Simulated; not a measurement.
**CH4AlFSi: rigid scan of one bond length from a Python script**

How does the energy of CH4AlFSi change as one bond is stretched? A script is to give a rigid scan of one bond length; the system is CH4AlFSi. SMILES: F[SiH]1[CH2][AlH]1.

Computed with the Python package of the program. Level of theory: r2SCAN0/def2-SVP.

### Step 1. Starting point

Bond lengths: F1–Si2 1.638 Å, Si2–C3 1.870 Å, Si2–Al4 2.417 Å, C3–Al4 1.988 Å, Si2–H5 1.464 Å, C3–H6 1.076 Å, C3–H7 1.152 Å, Al4–H8 1.580 Å. Angles (14 of 15 angles, heavy atoms first): F1–Si2–C3 109.9°, F1–Si2–Al4 115.1°, C3–Si2–Al4 53.4°, Si2–C3–Al4 77.5°, Si2–Al4–C3 49.1°, F1–Si2–H5 118.7°, C3–Si2–H5 108.2°, Al4–Si2–H5 126.2°, Si2–C3–H6 115.1°, Si2–C3–H7 112.4°, Al4–C3–H6 118.6°, Al4–C3–H7 109.5°, Si2–Al4–H8 155.5°, C3–Al4–H8 153.3°.

No structure file is read: the coordinates are typed or built in the script.

### Step 2. Script

Contents of scan.py:

```python
import warnings

import dft as az
from ase import Atoms
import matplotlib.pyplot as plt
import numpy as np

params = {
    'basis': 'def2-SVP',
    'xc': 'r2scan0',
}


def main() -> None:
    warnings.simplefilter('ignore', az.DeckWarning)

    atoms = Atoms(['F', 'Si', 'C', 'Al', 'H', 'H', 'H', 'H'], positions=[
        (-2.0273, 0.4802, 1.0658),
        (-0.3992, 0.5829, 0.9237),
        (0.1054, 0.2757, -0.8508),
        (0.6797, -1.398, 0.0564),
        (0.2708, 1.7999, 1.3861),
        (-0.7073, 0.227, -1.5539),
        (1.0343, 0.8861, -1.1542),
        (1.1359, -2.9109, 0.071),
    ])
    geometry = az.Crystal.molecule_from_ase(atoms)

    symbols = [site.symbol for site in geometry.cartesian_sites]
    start = np.array([site.position_ang for site in geometry.cartesian_sites])
    axis = (start[7] - start[3]) / np.linalg.norm(start[7] - start[3])
    moving = [7]
    lengths, energies = [1.34, 1.45, 1.58, 1.74, 1.98, 2.37, 2.84, 3.48], []
    for length in lengths:
        xyz = start.copy()
        xyz[moving] += (length - np.linalg.norm(start[7] - start[3])) * axis
        point = az.Crystal.molecule()
        for symbol, xyz in zip(symbols, xyz):
            point = point.atom(symbol, xyz.tolist())
        calculation = (
            point.calculation()
            .basis(gaussian=params['basis'])
            .functional(params['xc'])
            .spin('collinear')
        )
        rep = calculation.run(threads=1, backend='cpu').report
        energies.append(rep['free_energy_ev'])
        print(f'r = {length:6.3f} A  E = {energies[-1]:.5f} eV  <S^2> = {abs(rep["mean_field"]["state"]["spin_squared"]):.3f}')

    print('energy above the lowest point (eV):', [round(e - min(energies), 3) for e in energies])
    plt.figure(figsize=(4.5, 3))
    plt.plot(lengths, np.array(energies) - min(energies), 'o-')
    plt.xlabel('bond length (A)')
    plt.ylabel('E - E(min) (eV)')
    plt.tight_layout()
    plt.savefig('scan.png', dpi=100)


if __name__ == '__main__':
    main()
```

### Step 3. The calls as engine input

The engine receives this input (first run):

```yaml
crystal:
  periodic: [false, false, false]
  atoms:
    - { symbol: F, position_ang: [-2.0273, 0.4802, 1.0658] }
    - { symbol: Si, position_ang: [-0.3992, 0.5829, 0.9237] }
    - { symbol: C, position_ang: [0.1054, 0.2757, -0.8508] }
    - { symbol: Al, position_ang: [0.6797, -1.398, 0.0564] }
    - { symbol: H, position_ang: [0.2708, 1.7999, 1.3861] }
    - { symbol: H, position_ang: [-0.7073, 0.227, -1.5539] }
    - { symbol: H, position_ang: [1.0343, 0.8861, -1.1542] }
    - { symbol: H, position_ang: [1.0665419726213508, -2.680887374789219, 0.06878029986907436] }
basis:
  gaussian:
    orbitals: def2-SVP
hamiltonian:
  xc: r2scan0
magnetization:
  spin_polarized: true
```

### Step 4. Running it

On the command line:

```
python scan.py
```

What it wrote:

```text
r =  1.340 A  E = -18281.01432 eV  <S^2> = 0.000
r =  1.450 A  E = -18281.42191 eV  <S^2> = 0.000
r =  1.580 A  E = -18281.55090 eV  <S^2> = 0.000
r =  1.740 A  E = -18281.39507 eV  <S^2> = 0.000
r =  1.980 A  E = -18280.84828 eV  <S^2> = 0.000
r =  2.370 A  E = -18279.76621 eV  <S^2> = 0.000
r =  2.840 A  E = -18278.98562 eV  <S^2> = 0.703
r =  3.480 A  E = -18278.60728 eV  <S^2> = 0.946
energy above the lowest point (eV): [0.537, 0.129, 0.0, 0.156, 0.703, 1.785, 2.565, 2.944]
```

It took 2.4 min on 1 thread of Arm Neoverse V1, shared host; peak memory 0.4 GiB.

### Step 5. Inputs of later runs

The engine's inputs for some of the other runs:

Run 3, against run 1:

```diff
@@ -11 +11 @@
-    - { symbol: H, position_ang: [1.0665419726213508, -2.680887374789219, 0.06878029986907436] }
+    - { symbol: H, position_ang: [1.1358271020460704, -2.9106582478857956, 0.07099766700980409] }
```

Run 4, against run 1:

```diff
@@ -11 +11 @@
-    - { symbol: H, position_ang: [1.0665419726213508, -2.680887374789219, 0.06878029986907436] }
+    - { symbol: H, position_ang: [1.1820171883292168, -3.0638388299501798, 0.07247591177029059] }
```

Run 8, against run 1:

```diff
@@ -11 +11 @@
-    - { symbol: H, position_ang: [1.0665419726213508, -2.680887374789219, 0.06878029986907436] }
+    - { symbol: H, position_ang: [1.6843343766584336, -4.729677659900359, 0.08855182354058116] }
```

Lines on the test bed's own set-up are left out of the output.

### Step 6. Run by run

The 8 runs, in the order started:

| run | distance (Å) | energy from run 3 (eV) | <S²> | SCF cycles | CPU time (s) |
| --- | --- | --- | --- | --- | --- |
| 1 | 1.34 | 0.5366 | 0.00 | 23 | 11 |
| 2 | 1.45 | 0.1290 | 0.00 | 23 | 11 |
| 3 | 1.58 | 0.0000 | 0.00 | 24 | 11 |
| 4 | 1.74 | 0.1558 | 0.00 | 24 | 11 |
| 5 | 1.98 | 0.7026 | 0.00 | 27 | 12 |
| 6 | 2.37 | 1.7847 | 0.00 | 40 | 28 |
| 7 | 2.84 | 2.5653 | 0.70 | 70 | 29 |
| 8 | 3.48 | 2.9436 | 0.95 | 67 | 28 |

### Step 7. Results

```
                  quantity     value
             runs compared         8
           range of energy  2.944 eV
lowest point, distance (Å)      1.58
```

In words: The curve has its lowest point inside the range, at 1.58. The ends stand 0.537 and 2.94 eV above it. Notes:
- The rest of the molecule is held rigid at a force-field or estimated start geometry, and the basis set is modest; single-reference methods fail as a bond breaks.
